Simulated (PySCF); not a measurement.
# C₄H₉NO₂: NMR shifts at several levels of theory, part 2 of 2

PySCF 2.14.0. Atoms count from 0. The steps go on from the part before.

## 6. NMR shieldings: mPW1PW91/pcSseg-1

What the job is given:

```
{"job": {"kind": "nmr", "xc": "mPW1PW91", "basis": "pcSseg-1", "pop": false}, "charge": 0, "multiplicity": 1}
C     -0.806582    -0.900445    -1.160811
C     -0.006146    -0.247145    -0.039761
C      1.136026     0.599307    -0.589581
C      0.477749    -1.261101     0.978664
N     -0.967424     0.732003     0.651968
O     -1.205360     0.571913     1.824517
O     -1.427255     1.612032    -0.038291
H     -0.152626    -1.578544    -1.727833
H     -1.643794    -1.489067    -0.756627
H     -1.206620    -0.139264    -1.843646
H      0.753677     1.366521    -1.275619
H      1.687420     1.094271     0.223885
H      1.837951    -0.047930    -1.135001
H      1.151989    -1.971134     0.477469
H     -0.359446    -1.821376     1.415304
H      1.026234    -0.776541     1.797452
```

Level: GIAO mPW1PW91/pcSseg-1 NMR shielding, non-relativistic, gas phase.

The program printed:

```text
coarse grid: 13160 points
cycle   1  E = -362.5230299032  dE =  1.130e+00  |g| = 1.172e+00  |ddm| = 3.464e+00
cycle   2  E = -362.0279865007  dE =  4.950e-01  |g| = 2.131e+00  |ddm| = 1.831e+00
cycle   3  E = -362.7684536408  dE = -7.405e-01  |g| = 1.303e-01  |ddm| = 1.233e+00
cycle   4  E = -362.7711162940  dE = -2.663e-03  |g| = 8.101e-02  |ddm| = 1.651e-01
cycle   5  E = -362.7725070902  dE = -1.391e-03  |g| = 2.683e-02  |ddm| = 7.704e-02
cycle   6  E = -362.7726212820  dE = -1.142e-04  |g| = 1.109e-02  |ddm| = 2.341e-02
cycle   7  E = -362.7726435188  dE = -2.224e-05  |g| = 2.433e-03  |ddm| = 8.549e-03
cycle   8  E = -362.7726447205  dE = -1.202e-06  |g| = 3.825e-04  |ddm| = 2.304e-03
final grid: 126592 points
cycle   9  E = -362.8380661208  dE = -3.482e-05  |g| = 9.250e-03  |ddm| = 3.032e-02
cycle  10  E = -362.8380404166  dE =  2.570e-05  |g| = 1.514e-02  |ddm| = 1.708e-02
cycle  11  E = -362.8380825854  dE = -4.217e-05  |g| = 1.594e-03  |ddm| = 1.040e-02
cycle  12  E = -362.8380830893  dE = -5.038e-07  |g| = 2.301e-04  |ddm| = 1.076e-03
cycle  13  E = -362.8380830953  dE = -5.983e-09  |g| = 1.675e-04  |ddm| = 2.975e-04
cycle  14  E = -362.8380830998  dE = -4.582e-09  |g| = 7.180e-05  |ddm| = 1.504e-04
cycle  15  E = -362.8380831008  dE = -9.408e-10  |g| = 1.583e-05  |ddm| = 5.620e-05
converged SCF energy = -362.8380831008

GIAO shielding tensors (ppm)
atom      isotropic    diamagn.    paramagn.     s11        s22        s33       span
  0 C      153.157     246.704     -93.547    133.884    142.632    182.957     49.073
  1 C      100.719     247.671    -146.952     71.172     75.098    155.887     84.715
  2 C      153.202     247.155     -93.953    134.205    142.593    182.808     48.603
  3 C      156.449     247.108     -90.659    145.677    146.197    177.474     31.798
  4 N     -170.114     315.215    -485.330   -282.439   -275.546     47.641    330.080
  5 O     -336.486     398.248    -734.734   -753.802   -441.915    186.259    940.061
  6 O     -304.511     399.608    -704.119   -667.275   -450.330    204.070    871.345
  7 H       30.282      29.901       0.381     27.254     28.113     35.479      8.225
  8 H       29.966      29.646       0.321     25.963     28.188     35.748      9.785
  9 H       29.230      29.635      -0.405     25.310     27.958     34.422      9.112
 10 H       29.205      29.931      -0.725     25.298     27.915     34.402      9.104
 11 H       29.981      30.065      -0.084     25.986     28.179     35.778      9.792
 12 H       30.281      30.284      -0.003     27.229     28.141     35.473      8.244
 13 H       30.385      29.997       0.387     26.794     28.749     35.611      8.817
 14 H       29.531      29.912      -0.381     26.308     27.101     35.184      8.876
 15 H       29.606      29.991      -0.385     26.266     27.287     35.264      8.998
```

Run time: 12 s. Hardware: 1 thread of Intel Xeon 6975P-C, shared host; peak memory 0.98 GiB.

Key values: δ C1 82.8, C0 29.3, N4 434.3, O5 653.8, H7 1.49 ppm (means over like atoms).

## 7. Nuclear shieldings: BP86/pcSseg-1

Same as in step 6 but for these lines:

```diff
@@ -1,2 +1,2 @@
-{"job": {"kind": "nmr", "xc": "mPW1PW91", "basis": "pcSseg-1", "pop": false}, "charge": 0, "multiplicity": 1}
+{"job": {"kind": "nmr", "xc": "BP86", "basis": "pcSseg-1", "pop": false}, "charge": 0, "multiplicity": 1}
 C     -0.806582    -0.900445    -1.160811
```

Method: GIAO BP86/pcSseg-1 NMR shielding, non-relativistic, gas phase.

The program printed:

```text
coarse grid: 13160 points
cycle   1  E = -362.5547666653  dE =  9.906e-01  |g| = 1.274e+00  |ddm| = 3.513e+00
cycle   2  E = -361.5216351266  dE =  1.033e+00  |g| = 2.787e+00  |ddm| = 2.596e+00
cycle   3  E = -362.8387231704  dE = -1.317e+00  |g| = 2.706e-01  |ddm| = 1.907e+00
cycle   4  E = -362.8474574458  dE = -8.734e-03  |g| = 2.092e-01  |ddm| = 3.714e-01
cycle   5  E = -362.8517154867  dE = -4.258e-03  |g| = 1.648e-01  |ddm| = 2.285e-01
cycle   6  E = -362.8569682645  dE = -5.253e-03  |g| = 2.410e-02  |ddm| = 1.202e-01
cycle   7  E = -362.8570832834  dE = -1.150e-04  |g| = 5.455e-03  |ddm| = 2.480e-02
cycle   8  E = -362.8570897765  dE = -6.493e-06  |g| = 9.456e-04  |ddm| = 5.905e-03
final grid: 126592 points
cycle   9  E = -362.9456910291  dE = -5.065e-05  |g| = 1.156e-02  |ddm| = 4.040e-02
cycle  10  E = -362.9456008115  dE =  9.022e-05  |g| = 2.469e-02  |ddm| = 2.592e-02
cycle  11  E = -362.9457120544  dE = -1.112e-04  |g| = 4.436e-03  |ddm| = 1.895e-02
cycle  12  E = -362.9457151478  dE = -3.093e-06  |g| = 2.098e-03  |ddm| = 3.855e-03
cycle  13  E = -362.9457159262  dE = -7.784e-07  |g| = 4.455e-04  |ddm| = 1.627e-03
cycle  14  E = -362.9457160219  dE = -9.571e-08  |g| = 9.768e-05  |ddm| = 4.396e-04
cycle  15  E = -362.9457160239  dE = -2.031e-09  |g| = 2.581e-05  |ddm| = 9.831e-05
cycle  16  E = -362.9457160241  dE = -1.437e-10  |g| = 5.542e-06  |ddm| = 2.489e-05
converged SCF energy = -362.9457160241

GIAO shielding tensors (ppm)
atom      isotropic    diamagn.    paramagn.     s11        s22        s33       span
  0 C      147.893     246.864     -98.971    127.122    136.915    179.642     52.520
  1 C       95.317     248.136    -152.819     65.091     71.791    149.070     83.979
  2 C      147.954     247.318     -99.364    127.459    136.902    179.499     52.040
  3 C      151.753     247.424     -95.670    140.188    141.059    174.012     33.824
  4 N     -146.594     315.045    -461.639   -240.556   -231.724     32.500    273.055
  5 O     -314.525     398.752    -713.278   -714.129   -404.379    174.932    889.061
  6 O     -284.523     400.305    -684.828   -633.788   -414.376    194.594    828.382
  7 H       30.179      29.988       0.191     27.331     28.122     35.082      7.751
  8 H       29.852      29.774       0.079     26.104     28.159     35.294      9.189
  9 H       29.189      29.835      -0.645     25.537     28.028     34.003      8.466
 10 H       29.167      30.128      -0.961     25.526     27.990     33.985      8.459
 11 H       29.868      30.227      -0.359     26.126     28.154     35.324      9.198
 12 H       30.178      30.368      -0.190     27.305     28.151     35.077      7.772
 13 H       30.280      30.096       0.185     26.886     28.741     35.214      8.329
 14 H       29.527      30.092      -0.565     26.490     27.249     34.841      8.352
 15 H       29.599      30.214      -0.615     26.445     27.429     34.922      8.476
```

Run time: 19 s. Hardware: 1 thread of Intel Xeon 6975P-C, shared host; peak memory 0.93 GiB.

This run: δ C1 84.4, C0 30.5, N4 409.7, O5 632.1, H7 1.51 ppm (means over like atoms).

## 8. NMR shieldings: OPBE/pcSseg-1

Same as in step 7 but for these lines:

```diff
@@ -1,2 +1,2 @@
-{"job": {"kind": "nmr", "xc": "BP86", "basis": "pcSseg-1", "pop": false}, "charge": 0, "multiplicity": 1}
+{"job": {"kind": "nmr", "xc": "OPBE", "basis": "pcSseg-1", "pop": false}, "charge": 0, "multiplicity": 1}
 C     -0.806582    -0.900445    -1.160811
```

Method: GIAO OPBE/pcSseg-1 NMR shielding, non-relativistic, gas phase.

The program printed:

```text
coarse grid: 13160 points
cycle   1  E = -362.4463707346  dE =  9.492e-01  |g| = 1.197e+00  |ddm| = 3.529e+00
cycle   2  E = -361.5666895555  dE =  8.797e-01  |g| = 2.570e+00  |ddm| = 2.360e+00
cycle   3  E = -362.7023750348  dE = -1.136e+00  |g| = 2.445e-01  |ddm| = 1.737e+00
cycle   4  E = -362.7103971463  dE = -8.022e-03  |g| = 1.827e-01  |ddm| = 3.606e-01
cycle   5  E = -362.7133567675  dE = -2.960e-03  |g| = 1.478e-01  |ddm| = 2.049e-01
cycle   6  E = -362.7177213353  dE = -4.365e-03  |g| = 2.209e-02  |ddm| = 1.095e-01
cycle   7  E = -362.7178212269  dE = -9.989e-05  |g| = 4.614e-03  |ddm| = 2.279e-02
cycle   8  E = -362.7178260798  dE = -4.853e-06  |g| = 8.684e-04  |ddm| = 5.180e-03
final grid: 126592 points
cycle   9  E = -362.7745761461  dE = -9.876e-05  |g| = 3.039e-02  |ddm| = 6.990e-02
cycle  10  E = -362.7739248174  dE =  6.513e-04  |g| = 6.662e-02  |ddm| = 7.327e-02
cycle  11  E = -362.7747368520  dE = -8.120e-04  |g| = 6.969e-03  |ddm| = 4.913e-02
cycle  12  E = -362.7747461015  dE = -9.249e-06  |g| = 1.912e-03  |ddm| = 6.161e-03
cycle  13  E = -362.7747464898  dE = -3.883e-07  |g| = 1.408e-03  |ddm| = 2.197e-03
cycle  14  E = -362.7747468813  dE = -3.915e-07  |g| = 2.684e-04  |ddm| = 1.129e-03
cycle  15  E = -362.7747468972  dE = -1.587e-08  |g| = 6.783e-05  |ddm| = 2.720e-04
cycle  16  E = -362.7747468982  dE = -1.034e-09  |g| = 1.554e-05  |ddm| = 7.715e-05
cycle  17  E = -362.7747468982  dE = -5.184e-11  |g| = 4.030e-06  |ddm| = 1.819e-05
converged SCF energy = -362.7747468982

GIAO shielding tensors (ppm)
atom      isotropic    diamagn.    paramagn.     s11        s22        s33       span
  0 C      155.510     246.929     -91.420    136.738    145.324    184.468     47.730
  1 C      106.436     248.593    -142.158     78.219     84.598    156.490     78.271
  2 C      155.563     247.353     -91.790    137.041    145.301    184.345     47.304
  3 C      159.071     247.431     -88.360    148.297    149.345    179.572     31.275
  4 N     -121.497     314.792    -436.289   -212.541   -195.398     43.448    255.989
  5 O     -293.119     397.479    -690.598   -676.154   -382.423    179.221    855.374
  6 O     -266.335     398.739    -665.074   -605.165   -392.387    198.548    803.714
  7 H       30.183      29.844       0.340     27.169     28.043     35.338      8.168
  8 H       29.847      29.655       0.192     25.955     28.093     35.494      9.539
  9 H       29.204      29.613      -0.409     25.385     27.946     34.280      8.895
 10 H       29.181      29.899      -0.718     25.374     27.908     34.262      8.888
 11 H       29.862      30.055      -0.192     25.978     28.084     35.525      9.547
 12 H       30.182      30.220      -0.038     27.144     28.070     35.332      8.188
 13 H       30.273      29.926       0.347     26.714     28.630     35.474      8.760
 14 H       29.522      29.955      -0.433     26.336     27.156     35.073      8.737
 15 H       29.592      30.018      -0.426     26.292     27.332     35.151      8.858
```

It took 20 s on 1 thread of Intel Xeon 6975P-C, shared host; peak memory 0.93 GiB.

This run: δ C1 78.7, C0 28.4, N4 385.6, O5 611.8, H7 1.47 ppm (means over like atoms).

## 9. Comparing the runs: NMR shifts

Shifts (ppm), means over like atoms, with basis size and wall time:

| run | C1 | C0 | H7 | N4 | O5 | functions | time |
| --- | --- | --- | --- | --- | --- | --- | --- |
| wB97X-D/pcSseg-1 | 83.2 | 29.4 | 1.48 | 438.2 | 652.9 | 164 | 15 s |
| B97-D/pcSseg-1 | 82.9 | 29.9 | 1.52 | 402.6 | 623.4 | 164 | 19 s |
| LC-wPBE/pcSseg-1 | 82.0 | 28.4 | 1.46 | 436.1 | 647.3 | 164 | 23 s |
| mPW1PW91/pcSseg-1 | 82.8 | 29.3 | 1.49 | 434.3 | 653.8 | 164 | 12 s |
| BP86/pcSseg-1 | 84.4 | 30.5 | 1.51 | 409.7 | 632.1 | 164 | 19 s |
| OPBE/pcSseg-1 | 78.7 | 28.4 | 1.47 | 385.6 | 611.8 | 164 | 20 s |
| measured | 85.2 | 26.9 | 1.59 | – | – | – | – |

Measured: solution, not stated per compound (mostly CDCl3 or CCl4); Pretsch, Buehlmann, Badertscher, Structure Determination of Organic Compounds, 4th ed. (2009).

## 10. Summary of results

This closing draws on all 2 parts.

| quantity | value |
| --- | --- |
| point group | Cs |
| rotational constants (main isotopes) | 3.41, 2.54, 2.14 GHz |
| ¹³C shifts against TMS (wB97X-D/pcSseg-1, means over atoms taken as alike) | 83.2, 29.4 ppm |
| ¹H shifts against TMS (wB97X-D/pcSseg-1, means over atoms taken as alike) | 1.48 ppm |
| ¹⁵N shifts against NH3 (wB97X-D/pcSseg-1) | 438.2 ppm |
| ¹⁷O shifts against H2O (wB97X-D/pcSseg-1, means over atoms taken as alike) | 652.9 ppm |
| measured, and computed on the same scale | C1 δ 85.2, 83.2; C0 δ 26.9, 29.4; H7 δ 1.59, 1.48 ppm |
| range of the shift of N4 | 385.6 to 438.2 ppm |

Single values in the summary come from the first run of each kind that ended normally (wB97X-D/pcSseg-1), which need not be the best level. The optimisation took 6 steps and gained 0.157 eV; among the close pairs (by a distance rule), C3–H13 changed most, from 1.051 to 1.100 Å. No frequency check was run at this level, so the end point may be a saddle. 2 measured ¹³C shifts can be compared: mean absolute error 2.3 ppm, mean signed error +0.3 ppm. The one measured ¹H shift is missed by -0.11 ppm (computed less measured, unscaled). Vibration, temperature and solvent are missing from the calculation, and it holds one conformer, so part of the miss against the measured shifts is not the functional's. In ppm, N4 moves most: its shift spreads over 52.6 ppm, from 385.6 (OPBE/pcSseg-1) to 438.2 (wB97X-D/pcSseg-1). For the 2 measured ¹³C shifts, BP86/pcSseg-1 misses least (2.2 ppm, 19 s) and OPBE/pcSseg-1 most (4.0 ppm, 20 s); the quickest, mPW1PW91/pcSseg-1, misses by 2.4 ppm in 12 s. One molecule ranks no method: errors cancel, and vibration and temperature are missing from all runs.
